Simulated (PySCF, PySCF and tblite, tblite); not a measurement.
# C4H9NOS: a path driven as rotation about a bond, and NMR exchange

How fast is rotation about a bond in C4H9NOS (`CON(C)C(C)=S`), and when do the exchanging lines merge?

Programs: PySCF 2.14.0 with density-fitted response routines of our own, and tblite 0.8.0. All values are computed, except where a source is named. Atoms count from 0 throughout.

### 1 The molecule as given

16 atoms, charge 0, multiplicity 1; geometry from: force field or distance geometry start.

Bonds of the start (Å): C0–H7 1.09, C0–H8 1.10, C0–H9 1.10, C0–O1 1.42, C3–H10 1.10, C3–H11 1.08, C3–H12 1.09, C4–C5 1.51, C4–S6 1.69, C5–H13 1.09, C5–H14 1.10, C5–H15 1.10, N2–C3 1.47, N2–C4 1.39, O1–N2 1.42.

### 2 GFN2-xTB relaxation, start minimum

The job: settings as JSON, then the geometry in Å.

```
{"job": {"xc": "GFN2-xTB", "basis": "xTB", "kind": "relax"}, "charge": 0, "multiplicity": 1}
C     -1.615700    -1.176400    -0.194600
O     -0.886500    -0.240000     0.586500
N     -0.022700     0.503500    -0.263600
C     -0.615200     1.836900    -0.478800
C      1.319500     0.326500     0.033200
C      1.690100    -0.976000     0.705300
S      2.544300     1.423000    -0.366200
H     -0.950400    -1.801900    -0.781800
H     -2.196200    -1.813500     0.483500
H     -2.323500    -0.644200    -0.847100
H     -0.521000     2.409900     0.449800
H     -0.103400     2.343400    -1.282300
H     -1.677100     1.729200    -0.719300
H      1.227500    -1.820300     0.194300
H      1.349300    -0.945000     1.749600
H      2.773400    -1.146200     0.719800
```

Launch:

```bash
> OMP_NUM_THREADS=1 python ens_run.py task.json out
```

This one command runs the whole study; its stages follow in the order run.

What it wrote:

```text
step      E/eV     max force
  0    -634.83240    1.972
  1    -634.91935    0.826
  2    -634.96371    0.718
  3    -634.99219    0.543
  4    -635.02181    0.413
  5    -635.04060    0.366
  6    -635.05610    0.308
  7    -635.06344    0.252
  8    -635.06931    0.209
  9    -635.07502    0.210
 10    -635.08068    0.206
 11    -635.08536    0.174
 12    -635.08941    0.223
 13    -635.09356    0.225
 14    -635.09744    0.168
 15    -635.09998    0.106
 16    -635.10154    0.093
 17    -635.10282    0.098
 18    -635.10421    0.101
 19    -635.10563    0.097
 20    -635.10687    0.095
 21    -635.10800    0.094
 22    -635.10914    0.089
 23    -635.11011    0.076
 24    -635.11073    0.057
 25    -635.11113    0.053
 26    -635.11148    0.049
 27    -635.11187    0.057
 28    -635.11225    0.050
 29    -635.11256    0.040
 30    -635.11283    0.038
 31    -635.11312    0.042
 32    -635.11343    0.043
 33    -635.11368    0.033
 34    -635.11384    0.029
 35    -635.11396    0.027
 36    -635.11410    0.030
 37    -635.11428    0.037
 38    -635.11444    0.032
 39    -635.11456    0.028
 40    -635.11465    0.023
 41    -635.11471    0.018
 42    -635.11476    0.017
 43    -635.11480    0.014
 44    -635.11482    0.013
 45    -635.11484    0.014
 46    -635.11487    0.015
 47    -635.11490    0.014
 48    -635.11493    0.015
 49    -635.11497    0.014
 50    -635.11502    0.018
 51    -635.11508    0.024
 52    -635.11516    0.023
 53    -635.11526    0.027
 54    -635.11539    0.027
 55    -635.11555    0.036
 56    -635.11573    0.041
 57    -635.11589    0.038
 58    -635.11604    0.033
 59    -635.11621    0.031
 60    -635.11642    0.044
 61    -635.11667    0.048
 62    -635.11689    0.035
 63    -635.11706    0.026
 64    -635.11719    0.029
 65    -635.11723    0.036
 66    -635.11735    0.025
 67    -635.11741    0.025
 68    -635.11756    0.027
 69    -635.11763    0.030
 70    -635.11785    0.046
 71    -635.11811    0.053
 72    -635.11857    0.056
 73    -635.11920    0.065
 74    -635.11939    0.154
 75    -635.12011    0.104
 76    -635.12108    0.081
 77    -635.12182    0.073
 78    -635.12292    0.088
 79    -635.12393    0.086
 80    -635.12491    0.117
 81    -635.12569    0.049
 82    -635.12620    0.039
 83    -635.12671    0.060
 84    -635.12691    0.044
 85    -635.12720    0.038
 86    -635.12738    0.032
 87    -635.12756    0.035
 88    -635.12774    0.035
 89    -635.12799    0.039
 90    -635.12830    0.049
 91    -635.12861    0.057
 92    -635.12888    0.056
 93    -635.12908    0.058
 94    -635.12935    0.037
 95    -635.12960    0.027
 96    -635.12977    0.027
 97    -635.12993    0.030
 98    -635.13007    0.025
 99    -635.13022    0.027
100    -635.13033    0.021
101    -635.13038    0.020
102    -635.13041    0.010
103    -635.13043    0.009
104    -635.13045    0.008
105    -635.13047    0.009
106    -635.13049    0.008
107    -635.13050    0.008
108    -635.13051    0.008
109    -635.13053    0.010
110    -635.13056    0.014
111    -635.13059    0.018
112    -635.13063    0.020
113    -635.13067    0.020
114    -635.13074    0.017
115    -635.13084    0.022
116    -635.13098    0.030
117    -635.13112    0.037
118    -635.13124    0.029
119    -635.13135    0.025
120    -635.13147    0.023
121    -635.13166    0.025
122    -635.13183    0.032
123    -635.13201    0.032
124    -635.13215    0.032
125    -635.13223    0.023
126    -635.13222    0.047
127    -635.13232    0.013
128    -635.13235    0.012
129    -635.13240    0.011
130    -635.13241    0.010
131    -635.13244    0.009
132    -635.13245    0.008
133    -635.13248    0.009
134    -635.13250    0.012
135    -635.13252    0.011
136    -635.13254    0.009
137    -635.13256    0.012
138    -635.13258    0.014
139    -635.13261    0.015
140    -635.13264    0.018
141    -635.13269    0.016
142    -635.13276    0.020
143    -635.13282    0.014
144    -635.13288    0.017
145    -635.13294    0.018
146    -635.13297    0.015
147    -635.13300    0.012
148    -635.13304    0.013
149    -635.13307    0.012
150    -635.13308    0.015
151    -635.13309    0.009
152    -635.13310    0.007
153    -635.13312    0.010
154    -635.13313    0.014
155    -635.13315    0.015
156    -635.13316    0.012
157    -635.13318    0.010
158    -635.13319    0.007
159    -635.13320    0.006
160    -635.13321    0.005
161    -635.13321    0.004
162    -635.13321    0.002
```

Relaxing gained 0.301 eV and moved the atoms by 0.38 Å on average (rms).

### 3 Relaxed scan, rotation

The job: settings as JSON, then the geometry in Å.

```
{"job": {"xc": "GFN2-xTB", "basis": "xTB", "coordinate": [["t", [5, 4, 2, 1], 0.25], ["t", [5, 4, 2, 3], 0.25], ["t", [6, 4, 2, 1], 0.25], ["t", [6, 4, 2, 3], 0.25]], "kind": "drive"}, "charge": 0, "multiplicity": 1}
C     -1.583750    -1.139529    -0.320619
O     -0.963973    -0.333635     0.668794
N     -0.056523     0.578528     0.134368
C     -0.609942     1.799720    -0.392729
C      1.255701     0.308356     0.135066
C      1.700650    -0.969839     0.767767
S      2.314392     1.368590    -0.539227
H     -0.846249    -1.705207    -0.896277
H     -2.222581    -1.823796     0.232745
H     -2.192125    -0.536843    -1.001072
H     -0.016397     2.643672    -0.040430
H     -0.593322     1.800715    -1.485737
H     -1.632062     1.894471    -0.032611
H      1.482980    -1.814744     0.113335
H      1.182347    -1.129032     1.712014
H      2.773255    -0.932481     0.933203
```

What it wrote:

```text
point  coordinate     E/eV
  0    101.900     -635.08417
  1    116.200     -634.95519
  2    130.800     -634.76586
  3    145.600     -634.52771
  4    161.100     -634.30318
  5    176.800     -634.14875
  6    193.400     -634.13015
  7    209.200     -634.49774
  8    224.000     -634.67433
  9    238.600     -634.79678
 10    253.600     -634.94295
 11    267.900     -635.00346
```

The highest point is number 6, 22.0 kcal/mol above the first.

### 4 Nudged elastic band, leg 1

Changed since step 3:

```diff
@@ -1,2 +1,2 @@
-{"job": {"xc": "GFN2-xTB", "basis": "xTB", "coordinate": [["t", [5, 4, 2, 1], 0.25], ["t", [5, 4, 2, 3], 0.25], ["t", [6, 4, 2, 1], 0.25], ["t", [6, 4, 2, 3], 0.25]], "kind": "drive"}, "charge": 0, "multiplicity": 1}
+{"job": {"xc": "GFN2-xTB", "basis": "xTB", "kind": "neb"}, "charge": 0, "multiplicity": 1}
 C     -1.583750    -1.139529    -0.320619
```

What it wrote:

```text
image   E - E0 / eV
  0       0.0000
  1       0.4121
  2       1.0205
  3       0.7171
  4       0.3574
  5       0.1932
  6       0.1241
```

The highest point is number 2, 23.5 kcal/mol above the first.

### 5 Saddle search, leg 1

The job: settings as JSON, then the geometry in Å.

```
{"job": {"xc": "GFN2-xTB", "basis": "xTB", "kind": "saddle"}, "charge": 0, "multiplicity": 1}
C     -1.661174    -1.021797     0.152995
O     -1.250307     0.049464     0.978336
N     -0.213239     0.898221     0.530340
C     -0.387799     1.434004    -0.798984
C      1.086753     0.411805     0.835060
C      1.690105    -0.728164     0.079805
S      1.891851     1.158286     2.025646
H     -0.860941    -1.738058    -0.055002
H     -2.435417    -1.515101     0.737756
H     -2.094042    -0.671062    -0.789063
H      0.378902     2.193100    -0.942863
H     -0.307036     0.690367    -1.605379
H     -1.366666     1.909263    -0.843602
H      1.479211    -0.652652    -0.986724
H      1.284670    -1.675353     0.441840
H      2.765131    -0.742322     0.239839
```

What it wrote:

```text
step      E/eV     max force
  0    -634.11275   0.0153
  1    -634.11411   0.1095
  2    -634.11337   0.0305
  3    -634.11421   0.0347
  4    -634.11496   0.0490
  5    -634.11560   0.0590
  6    -634.11633   0.0200
  7    -634.11691   0.0597
  8    -634.11665   0.0094
  9    -634.11703   0.0192
 10    -634.11736   0.0214
 11    -634.11764   0.0136
 12    -634.11785   0.0361
 13    -634.11777   0.0054
 14    -634.11790   0.0118
 15    -634.11799   0.0130
 16    -634.11803   0.0052
 17    -634.11803   0.0014
lowest wavenumbers (cm-1): -109.2 70.3 138.2 179.0 201.2 227.6
```

Point group C1; 1 imaginary mode, 109i cm⁻¹, carried by S6, C5, C0, C3. Steps downhill from it reached both ends.

### 6 Saddle search, other pyramid

The job: settings as JSON, then the geometry in Å.

```
{"job": {"xc": "GFN2-xTB", "basis": "xTB", "kind": "saddle"}, "charge": 0, "multiplicity": 1}
C      0.088075     3.321530     0.632954
O     -0.205803     2.163489    -0.125833
N     -0.228149     0.915603     0.527587
C     -1.214317     0.800311     1.578082
C      1.055288     0.386859     0.825762
C      1.634645    -0.746554     0.039865
S      1.871929     1.067605     2.047810
H      1.133734     3.363244     0.952278
H     -0.104402     4.141410    -0.056432
H     -0.568892     3.424751     1.501436
H     -1.308331    -0.257273     1.817843
H     -0.976864     1.351646     2.499255
H     -2.162209     1.157494     1.178879
H      1.231312    -0.796133    -0.969765
H      1.416003    -1.689221     0.546731
H      2.716968    -0.647207    -0.001355
```

What it wrote:

```text
step      E/eV     max force
  0    -634.21100   1.0142
  1    -634.30577   0.3596
  2    -634.32170   0.3048
  3    -634.32496   0.2781
  4    -634.32240   0.5512
  5    -634.33065   0.0958
  6    -634.33428   0.0491
  7    -634.33728   0.1714
  8    -634.33603   0.0279
  9    -634.33808   0.0559
 10    -634.33690   0.0188
 11    -634.33814   0.0185
 12    -634.33925   0.0248
 13    -634.34028   0.0381
 14    -634.34128   0.0328
 15    -634.34246   0.0508
 16    -634.34360   0.0273
 17    -634.34464   0.0718
 18    -634.34415   0.0135
 19    -634.34478   0.0210
 20    -634.34530   0.0255
 21    -634.34573   0.0148
 22    -634.34604   0.0379
 23    -634.34591   0.0067
 24    -634.34608   0.0121
 25    -634.34617   0.0145
 26    -634.34620   0.0028
lowest wavenumbers (cm-1): -95.3 102.2 128.4 174.4 196.6 211.3
```

Point group C1; 1 imaginary mode, 95i cm⁻¹, carried by C5, S6, C3, C0. Steps downhill from it reached both ends.


### 7 Shieldings, start: PBE/pcSseg-1

The job: settings as JSON, then the geometry in Å.

```
{"job": {"kind": "nmr", "xc": "PBE", "basis": "pcSseg-1", "pop": false}, "charge": 0, "multiplicity": 1}
C     -1.583750    -1.139529    -0.320619
O     -0.963973    -0.333635     0.668794
N     -0.056523     0.578528     0.134368
C     -0.609942     1.799720    -0.392729
C      1.255701     0.308356     0.135066
C      1.700650    -0.969839     0.767767
S      2.314392     1.368590    -0.539227
H     -0.846249    -1.705207    -0.896277
H     -2.222581    -1.823796     0.232745
H     -2.192125    -0.536843    -1.001072
H     -0.016397     2.643672    -0.040430
H     -0.593322     1.800715    -1.485737
H     -1.632062     1.894471    -0.032611
H      1.482980    -1.814744     0.113335
H      1.182347    -1.129032     1.712014
H      2.773255    -0.932481     0.933203
```

What it wrote:

```text
coarse grid: 13696 points
cycle   1  E = -685.1807623634  dE =  7.692e-01  |g| = 7.177e-01  |ddm| = 3.602e+00
cycle   2  E = -684.7167929149  dE =  4.640e-01  |g| = 1.587e+00  |ddm| = 2.211e+00
cycle   3  E = -685.2586794926  dE = -5.419e-01  |g| = 4.054e-01  |ddm| = 1.828e+00
cycle   4  E = -685.2990757483  dE = -4.040e-02  |g| = 1.351e-01  |ddm| = 6.205e-01
cycle   5  E = -685.3036539395  dE = -4.578e-03  |g| = 6.069e-02  |ddm| = 2.281e-01
cycle   6  E = -685.3044359975  dE = -7.821e-04  |g| = 1.119e-02  |ddm| = 6.258e-02
cycle   7  E = -685.3044555087  dE = -1.951e-05  |g| = 5.311e-03  |ddm| = 1.440e-02
cycle   8  E = -685.3044617602  dE = -6.251e-06  |g| = 1.201e-03  |ddm| = 5.086e-03
final grid: 127128 points
cycle   9  E = -685.3753578132  dE =  6.633e-06  |g| = 2.158e-02  |ddm| = 3.970e-02
cycle  10  E = -685.3747996669  dE =  5.581e-04  |g| = 5.189e-02  |ddm| = 6.508e-02
cycle  11  E = -685.3754285072  dE = -6.288e-04  |g| = 1.144e-02  |ddm| = 6.036e-02
cycle  12  E = -685.3754624129  dE = -3.391e-05  |g| = 1.599e-03  |ddm| = 1.225e-02
cycle  13  E = -685.3754628315  dE = -4.186e-07  |g| = 4.455e-04  |ddm| = 1.462e-03
cycle  14  E = -685.3754628946  dE = -6.309e-08  |g| = 9.975e-05  |ddm| = 8.132e-04
cycle  15  E = -685.3754628975  dE = -2.875e-09  |g| = 3.213e-05  |ddm| = 1.651e-04
cycle  16  E = -685.3754628977  dE = -2.062e-10  |g| = 1.569e-05  |ddm| = 4.888e-05
converged SCF energy = -685.3754628977

GIAO shielding tensors (ppm)
atom      isotropic    diamagn.    paramagn.     s11        s22        s33       span
  0 C      119.305     247.325    -128.020     84.208     95.228    178.480     94.272
  1 O      142.030     394.936    -252.906     15.579     89.454    321.059    305.480
  2 N       27.952     327.757    -299.805    -53.175     51.913     85.118    138.293
  3 C      141.311     245.544    -104.233    116.826    133.863    173.243     56.417
  4 C       -8.534     254.959    -263.494   -124.204     -6.883    105.484    229.687
  5 C      152.674     248.375     -95.701    129.158    144.615    184.248     55.090
  6 S      128.095    1058.265    -930.169   -329.956    177.746    536.495    866.451
  7 H       27.996      31.372      -3.376     23.846     27.335     32.808      8.961
  8 H       27.834      29.528      -1.694     24.700     25.077     33.724      9.025
  9 H       27.647      30.666      -3.019     23.873     26.237     32.831      8.958
 10 H       26.901      28.925      -2.024     21.751     26.864     32.086     10.335
 11 H       28.035      29.589      -1.554     24.738     25.244     34.124      9.385
 12 H       28.551      29.963      -1.412     24.672     27.752     33.228      8.557
 13 H       29.206      30.210      -1.004     25.284     28.707     33.626      8.342
 14 H       28.666      30.393      -1.726     24.009     28.894     33.096      9.086
 15 H       29.045      28.616       0.429     24.370     29.523     33.242      8.871
```

Run time: 38 s. Hardware: 1 thread of Intel Xeon Platinum 8488C, shared host; peak memory 0.62 GiB.

In short: HOMO -4.68 eV, LUMO -1.47 eV; dipole 4.45 D.

### 8 Shieldings: PBE/pcSseg-1

The job: settings as JSON, then the geometry in Å.

```
{"job": {"kind": "nmr", "xc": "PBE", "basis": "pcSseg-1", "pop": false}, "charge": 0, "multiplicity": 1}
C     -0.021841     3.299811     0.609488
O     -0.195621     2.113631    -0.143108
N     -0.174873     0.867988     0.526896
C     -1.106780     0.769466     1.629963
C      1.148814     0.457127     0.837695
C      1.583074    -0.729453     0.059622
S      2.119220     1.202078     1.912770
H      0.936870     3.320287     1.135720
H     -0.036559     4.087970    -0.140252
H     -0.838723     3.457001     1.319827
H     -1.188705    -0.283908     1.892959
H     -0.789844     1.331945     2.517939
H     -2.075748     1.127316     1.286843
H      1.581879    -0.471361    -1.000111
H      0.862974    -1.537108     0.188880
H      2.574853    -1.055238     0.359966
```

What it wrote:

```text
coarse grid: 13696 points
cycle   1  E = -685.1659054176  dE =  6.937e-01  |g| = 6.694e-01  |ddm| = 3.631e+00
cycle   2  E = -684.7260825212  dE =  4.398e-01  |g| = 1.568e+00  |ddm| = 1.927e+00
cycle   3  E = -685.2260577747  dE = -5.000e-01  |g| = 4.120e-01  |ddm| = 1.636e+00
cycle   4  E = -685.2657168278  dE = -3.966e-02  |g| = 8.119e-02  |ddm| = 4.462e-01
cycle   5  E = -685.2654067312  dE =  3.101e-04  |g| = 7.949e-02  |ddm| = 1.258e-01
cycle   6  E = -685.2665817735  dE = -1.175e-03  |g| = 3.816e-02  |ddm| = 1.153e-01
cycle   7  E = -685.2670217114  dE = -4.399e-04  |g| = 7.978e-03  |ddm| = 5.049e-02
cycle   8  E = -685.2670362415  dE = -1.453e-05  |g| = 1.716e-03  |ddm| = 9.691e-03
cycle   9  E = -685.2670369164  dE = -6.750e-07  |g| = 6.813e-04  |ddm| = 1.874e-03
final grid: 127128 points
cycle  10  E = -685.3388562508  dE =  1.310e-05  |g| = 2.236e-02  |ddm| = 4.159e-02
cycle  11  E = -685.3381695745  dE =  6.867e-04  |g| = 5.712e-02  |ddm| = 6.458e-02
cycle  12  E = -685.3389315539  dE = -7.620e-04  |g| = 1.154e-02  |ddm| = 5.837e-02
cycle  13  E = -685.3389670328  dE = -3.548e-05  |g| = 2.123e-03  |ddm| = 1.165e-02
cycle  14  E = -685.3389678629  dE = -8.301e-07  |g| = 5.052e-04  |ddm| = 2.224e-03
cycle  15  E = -685.3389679481  dE = -8.523e-08  |g| = 1.132e-04  |ddm| = 9.040e-04
cycle  16  E = -685.3389679517  dE = -3.590e-09  |g| = 3.318e-05  |ddm| = 1.770e-04
cycle  17  E = -685.3389679519  dE = -1.962e-10  |g| = 1.404e-05  |ddm| = 4.412e-05
converged SCF energy = -685.3389679519

GIAO shielding tensors (ppm)
atom      isotropic    diamagn.    paramagn.     s11        s22        s33       span
  0 C      127.447     243.367    -115.920     93.570    112.870    175.901     82.331
  1 O      137.037     397.296    -260.259    -21.931     95.949    337.092    359.023
  2 N      100.740     323.791    -223.051     20.087     84.122    198.011    177.924
  3 C      141.911     247.269    -105.358    108.300    138.770    178.662     70.362
  4 C      -82.169     256.298    -338.467   -255.613    -88.784     97.890    353.503
  5 C      135.037     246.550    -111.513    109.077    114.752    181.281     72.204
  6 S     -467.913    1057.236   -1525.149  -1595.237   -467.187    658.685   2253.922
  7 H       27.125      29.328      -2.203     21.896     28.183     31.296      9.400
  8 H       28.313      27.938       0.376     24.453     25.953     34.534     10.081
  9 H       27.776      28.596      -0.820     24.428     26.253     32.648      8.220
 10 H       29.006      30.775      -1.769     25.080     27.392     34.546      9.465
 11 H       28.634      30.222      -1.588     25.085     28.004     32.813      7.728
 12 H       28.953      30.800      -1.846     25.838     26.422     34.600      8.762
 13 H       28.287      29.539      -1.251     25.073     27.567     32.222      7.149
 14 H       28.584      30.176      -1.591     25.481     27.959     32.313      6.832
 15 H       28.376      29.572      -1.197     25.075     28.362     31.690      6.615
```

Wall time 40 s (1 thread of Intel Xeon Platinum 8488C, shared host); peak memory 0.63 GiB.

Key values: HOMO -5.00 eV, LUMO -3.13 eV; dipole 1.34 D.

(Part 1 of 2 ends here.)
